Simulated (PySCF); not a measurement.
# CH9BN2: NMR shifts at several levels of theory, part 2 of 2

PySCF 2.14.0. Atoms count from 0.

## Step 9: Shielding tensors: PBE0/aug-cc-pVDZ

Job settings and geometry (Å):

```
{"job": {"kind": "nmr", "xc": "PBE0", "basis": "aug-cc-pVDZ", "pop": true}, "charge": 0, "multiplicity": 1}
C     -1.967405    -0.025390    -0.479186
N     -0.639010    -0.314218     0.051177
B      0.541136     0.839504    -0.250449
N      1.775269     0.320204     0.409745
H     -2.314577     0.926835    -0.057265
H     -2.695007    -0.817753    -0.248542
H     -1.891730     0.098753    -1.567398
H     -0.650694    -0.429979     1.065850
H     -0.268042    -1.192301    -0.315306
H      0.562585     0.883192    -1.483372
H      0.056256     1.853598     0.258019
H      2.147099     0.908473     1.146638
H      2.538300     0.088610    -0.216233
```

Method: GIAO PBE0/aug-cc-pVDZ NMR shielding, non-relativistic, gas phase.

Log:

```text
coarse grid: 9880 points
cycle   1  E = -177.6355675199  dE =  1.581e-01  |g| = 4.888e-01  |ddm| = 7.844e+00
cycle   2  E = -177.5906144821  dE =  4.495e-02  |g| = 6.684e-01  |ddm| = 2.314e+00
cycle   3  E = -177.7013256009  dE = -1.107e-01  |g| = 7.500e-02  |ddm| = 1.090e+00
cycle   4  E = -177.7025811220  dE = -1.256e-03  |g| = 2.301e-02  |ddm| = 1.737e-01
cycle   5  E = -177.7027214086  dE = -1.403e-04  |g| = 3.607e-03  |ddm| = 7.988e-02
cycle   6  E = -177.7027243943  dE = -2.986e-06  |g| = 1.859e-03  |ddm| = 1.112e-02
final grid: 92752 points
cycle   7  E = -177.7105434180  dE = -3.274e-05  |g| = 9.912e-03  |ddm| = 1.459e-01
cycle   8  E = -177.7105283155  dE =  1.510e-05  |g| = 1.300e-02  |ddm| = 3.978e-02
cycle   9  E = -177.7105668813  dE = -3.857e-05  |g| = 8.857e-04  |ddm| = 2.035e-02
cycle  10  E = -177.7105670626  dE = -1.813e-07  |g| = 1.910e-04  |ddm| = 1.844e-03
cycle  11  E = -177.7105670705  dE = -7.926e-09  |g| = 5.776e-05  |ddm| = 4.501e-04
cycle  12  E = -177.7105670712  dE = -7.126e-10  |g| = 2.618e-05  |ddm| = 1.509e-04
converged SCF energy = -177.7105670712

GIAO shielding tensors (ppm)
atom      isotropic    diamagn.    paramagn.     s11        s22        s33       span
  0 C      169.734     197.648     -27.913    153.875    157.025    198.304     44.430
  1 N      205.983     284.144     -78.161    193.428    195.649    228.873     35.444
  2 B      117.303     229.116    -111.813     96.832    122.203    132.873     36.041
  3 N      250.756     286.695     -35.939    240.949    243.211    268.109     27.160
  4 H       28.937      26.016       2.920     24.923     27.630     34.257      9.334
  5 H       29.168      29.436      -0.268     24.472     27.057     35.975     11.503
  6 H       28.929      25.917       3.012     24.896     27.623     34.268      9.372
  7 H       29.346      31.371      -2.025     24.285     27.582     36.172     11.886
  8 H       29.343      31.354      -2.011     24.277     27.588     36.163     11.886
  9 H       28.513      27.936       0.577     24.943     29.753     30.842      5.899
 10 H       28.556      27.889       0.667     24.968     29.815     30.885      5.916
 11 H       31.152      32.678      -1.526     24.509     27.937     41.011     16.501
 12 H       31.203      32.651      -1.448     24.580     27.970     41.059     16.479
```

It took 12 s on 1 thread of Arm Neoverse V1, shared host; peak memory 0.8 GiB.

This run: δ C0 25.4, N1 63.9, N3 19.1, B2 -7.1, H9 2.86, H4 2.38 ppm (means over like atoms).

## Step 10: Shielding tensors: PBE0/IGLO-III

Same as in step 9 but for these lines:

```diff
@@ -1,2 +1,2 @@
-{"job": {"kind": "nmr", "xc": "PBE0", "basis": "aug-cc-pVDZ", "pop": true}, "charge": 0, "multiplicity": 1}
+{"job": {"kind": "nmr", "xc": "PBE0", "basis": "IGLO-III", "pop": true}, "charge": 0, "multiplicity": 1}
 C     -1.967405    -0.025390    -0.479186
```

With the program's defaults for keys left out, this is: GIAO PBE0/IGLO-III NMR shielding, non-relativistic, gas phase.

Log:

```text
coarse grid: 9880 points
cycle   1  E = -177.6986720067  dE =  1.312e-01  |g| = 5.097e-01  |ddm| = 1.969e+00
cycle   2  E = -177.6556978519  dE =  4.297e-02  |g| = 6.876e-01  |ddm| = 9.314e-01
cycle   3  E = -177.7668360761  dE = -1.111e-01  |g| = 7.742e-02  |ddm| = 5.910e-01
cycle   4  E = -177.7680111733  dE = -1.175e-03  |g| = 2.896e-02  |ddm| = 6.327e-02
cycle   5  E = -177.7682136153  dE = -2.024e-04  |g| = 3.925e-03  |ddm| = 1.819e-02
cycle   6  E = -177.7682167236  dE = -3.108e-06  |g| = 2.047e-03  |ddm| = 3.458e-03
final grid: 92752 points
cycle   7  E = -177.7641647913  dE = -7.847e-05  |g| = 1.020e-02  |ddm| = 5.597e-02
cycle   8  E = -177.7641499923  dE =  1.480e-05  |g| = 1.322e-02  |ddm| = 1.308e-02
cycle   9  E = -177.7641871117  dE = -3.712e-05  |g| = 9.358e-04  |ddm| = 7.036e-03
cycle  10  E = -177.7641872794  dE = -1.677e-07  |g| = 3.120e-04  |ddm| = 6.025e-04
cycle  11  E = -177.7641873003  dE = -2.091e-08  |g| = 6.478e-05  |ddm| = 1.939e-04
cycle  12  E = -177.7641873011  dE = -8.004e-10  |g| = 2.908e-05  |ddm| = 4.675e-05
converged SCF energy = -177.7641873011

GIAO shielding tensors (ppm)
atom      isotropic    diamagn.    paramagn.     s11        s22        s33       span
  0 C      156.457     245.567     -89.110    139.824    143.268    186.280     46.456
  1 N      192.963     317.820    -124.857    180.653    183.089    215.148     34.495
  2 B      107.204     187.637     -80.434     85.264    112.597    123.750     38.486
  3 N      238.958     315.504     -76.547    228.040    230.286    258.547     30.507
  4 H       28.956      28.434       0.521     24.895     27.663     34.310      9.415
  5 H       29.229      27.084       2.145     24.544     27.053     36.091     11.548
  6 H       28.948      28.526       0.422     24.868     27.655     34.323      9.455
  7 H       29.352      31.203      -1.852     24.126     27.592     36.336     12.210
  8 H       29.353      31.363      -2.010     24.129     27.600     36.329     12.200
  9 H       28.613      30.722      -2.109     25.052     29.881     30.905      5.853
 10 H       28.652      30.722      -2.070     25.071     29.938     30.947      5.875
 11 H       31.190      31.227      -0.036     24.465     27.834     41.272     16.807
 12 H       31.247      31.310      -0.062     24.540     27.882     41.319     16.779
```

Run time: 18 s. Hardware: 1 thread of Arm Neoverse V1, shared host; peak memory 0.97 GiB.

This run: δ C0 27.3, N1 67.6, N3 21.6, B2 -7.3, H9 2.74, H4 2.33 ppm (means over like atoms).

## Step 11: Nuclear shieldings: PBE0/pcSseg-0

Same as in step 10 but for these lines:

```diff
@@ -1,2 +1,2 @@
-{"job": {"kind": "nmr", "xc": "PBE0", "basis": "IGLO-III", "pop": true}, "charge": 0, "multiplicity": 1}
+{"job": {"kind": "nmr", "xc": "PBE0", "basis": "pcSseg-0", "pop": true}, "charge": 0, "multiplicity": 1}
 C     -1.967405    -0.025390    -0.479186
```

Level: GIAO PBE0/pcSseg-0 NMR shielding, non-relativistic, gas phase.

Log:

```text
coarse grid: 9880 points
cycle   1  E = -177.2399105689  dE =  1.027e-01  |g| = 4.156e-01  |ddm| = 3.004e+00
cycle   2  E = -177.2346526301  dE =  5.258e-03  |g| = 4.818e-01  |ddm| = 1.162e+00
cycle   3  E = -177.2874621988  dE = -5.281e-02  |g| = 6.077e-02  |ddm| = 6.394e-01
cycle   4  E = -177.2883157266  dE = -8.535e-04  |g| = 1.626e-02  |ddm| = 8.354e-02
cycle   5  E = -177.2883932463  dE = -7.752e-05  |g| = 2.708e-03  |ddm| = 2.415e-02
cycle   6  E = -177.2883949343  dE = -1.688e-06  |g| = 1.377e-03  |ddm| = 5.126e-03
final grid: 92752 points
cycle   7  E = -177.2756307291  dE = -1.476e-05  |g| = 6.463e-03  |ddm| = 2.103e-02
cycle   8  E = -177.2756271834  dE =  3.546e-06  |g| = 7.774e-03  |ddm| = 1.572e-02
cycle   9  E = -177.2756401820  dE = -1.300e-05  |g| = 4.735e-04  |ddm| = 8.144e-03
cycle  10  E = -177.2756402360  dE = -5.393e-08  |g| = 8.874e-05  |ddm| = 5.473e-04
cycle  11  E = -177.2756402377  dE = -1.735e-09  |g| = 3.301e-05  |ddm| = 1.176e-04
cycle  12  E = -177.2756402380  dE = -2.917e-10  |g| = 6.448e-06  |ddm| = 4.210e-05
converged SCF energy = -177.2756402380

GIAO shielding tensors (ppm)
atom      isotropic    diamagn.    paramagn.     s11        s22        s33       span
  0 C      163.869     243.603     -79.734    145.662    151.259    194.687     49.025
  1 N      207.506     321.046    -113.540    196.304    199.736    226.478     30.175
  2 B      115.119     187.947     -72.828     91.605    121.554    132.198     40.593
  3 N      249.652     314.875     -65.223    230.357    254.364    264.237     33.881
  4 H       29.997      28.021       1.976     25.336     28.604     36.051     10.715
  5 H       30.334      27.721       2.612     25.050     28.392     37.560     12.510
  6 H       29.987      27.975       2.012     25.296     28.603     36.060     10.764
  7 H       31.583      32.409      -0.826     26.348     29.778     38.622     12.274
  8 H       31.586      32.401      -0.815     26.391     29.767     38.600     12.209
  9 H       29.152      30.802      -1.651     24.744     30.251     32.459      7.716
 10 H       29.163      30.892      -1.730     24.747     30.294     32.447      7.700
 11 H       32.800      30.696       2.103     25.712     29.328     43.360     17.648
 12 H       32.856      30.744       2.111     25.754     29.433     43.379     17.625
```

Run time: 3.5 s. Hardware: 1 thread of Arm Neoverse V1, shared host; peak memory 0.47 GiB.

Key values: δ C0 29.6, N1 58.5, N3 16.4, B2 -10.2, H9 3.67, H4 2.73 ppm (means over like atoms).

## Step 12: Side by side: NMR shifts

Shifts (ppm) of some atoms, chosen among heavy atoms and hydrogens apart, means over like atoms, with basis size and wall time:

| run | C0 | H9 | H4 | H7 | N1 | N3 | B2 | functions | time |
| --- | --- | --- | --- | --- | --- | --- | --- | --- | --- |
| PBE0/6-31G* | 26.3 | 2.91 | 2.35 | 1.83 | 50.4 | 11.4 | -8.0 | 74 | 4.8 s |
| PBE0/6-311+G(2d,p) | 26.3 | 2.83 | 2.30 | 1.89 | 65.9 | 21.5 | -9.0 | 162 | 11 s |
| PBE0/def2-SVP | 25.6 | 2.63 | 2.23 | 1.83 | 64.0 | 15.5 | -8.3 | 101 | 6 s |
| PBE0/def2-TZVP | 27.0 | 2.84 | 2.29 | 1.93 | 69.9 | 21.4 | -8.5 | 178 | 13 s |
| PBE0/cc-pVDZ | 26.5 | 2.71 | 2.33 | 1.81 | 66.9 | 17.1 | -6.4 | 101 | 6.4 s |
| PBE0/cc-pVTZ | 26.7 | 2.68 | 2.35 | 2.06 | 70.1 | 21.5 | -8.7 | 246 | 20 s |
| PBE0/aug-cc-pVDZ | 25.4 | 2.86 | 2.38 | 2.05 | 63.9 | 19.1 | -7.1 | 173 | 12 s |
| PBE0/IGLO-III | 27.3 | 2.74 | 2.33 | 2.02 | 67.6 | 21.6 | -7.3 | 230 | 18 s |
| PBE0/pcSseg-0 | 29.6 | 3.67 | 2.73 | 1.25 | 58.5 | 16.4 | -10.2 | 54 | 3.5 s |

## Step 13: Results

What follows sums up all 2 parts.

| quantity | value |
| --- | --- |
| rotational constants (main isotopes) | 23.29, 3.56, 3.35 GHz |
| ¹³C shifts against TMS (PBE0/6-31G*) | 26.3 ppm |
| ¹H shifts against TMS (PBE0/6-31G*, means over atoms taken as alike) | 2.91, 2.35, 1.83, -0.24 ppm |
| ¹⁵N shifts against NH3 (PBE0/6-31G*) | 50.4, 11.4 ppm |
| ¹¹B shifts against BF3·OEt2 (PBE0/6-31G*) | -8.0 ppm |
| range of the shift of N1 | 50.4 to 70.1 ppm |

What this shows: Single values in the summary come from the first run of each kind that ended normally (PBE0/6-31G*), which need not be the best level. The optimisation took 5 steps and gained 0.206 eV; among the close pairs (by a distance rule), B2–H9 changed most, from 1.175 to 1.234 Å. At PBE0/6-31G*: The widest tensor belongs to C0: span 44 ppm, with a paramagnetic part of -77 ppm. In ppm, N1 moves most: its shift spreads over 19.8 ppm, from 50.4 (PBE0/6-31G*) to 70.1 (PBE0/cc-pVTZ). Part of that comes from the computed reference.
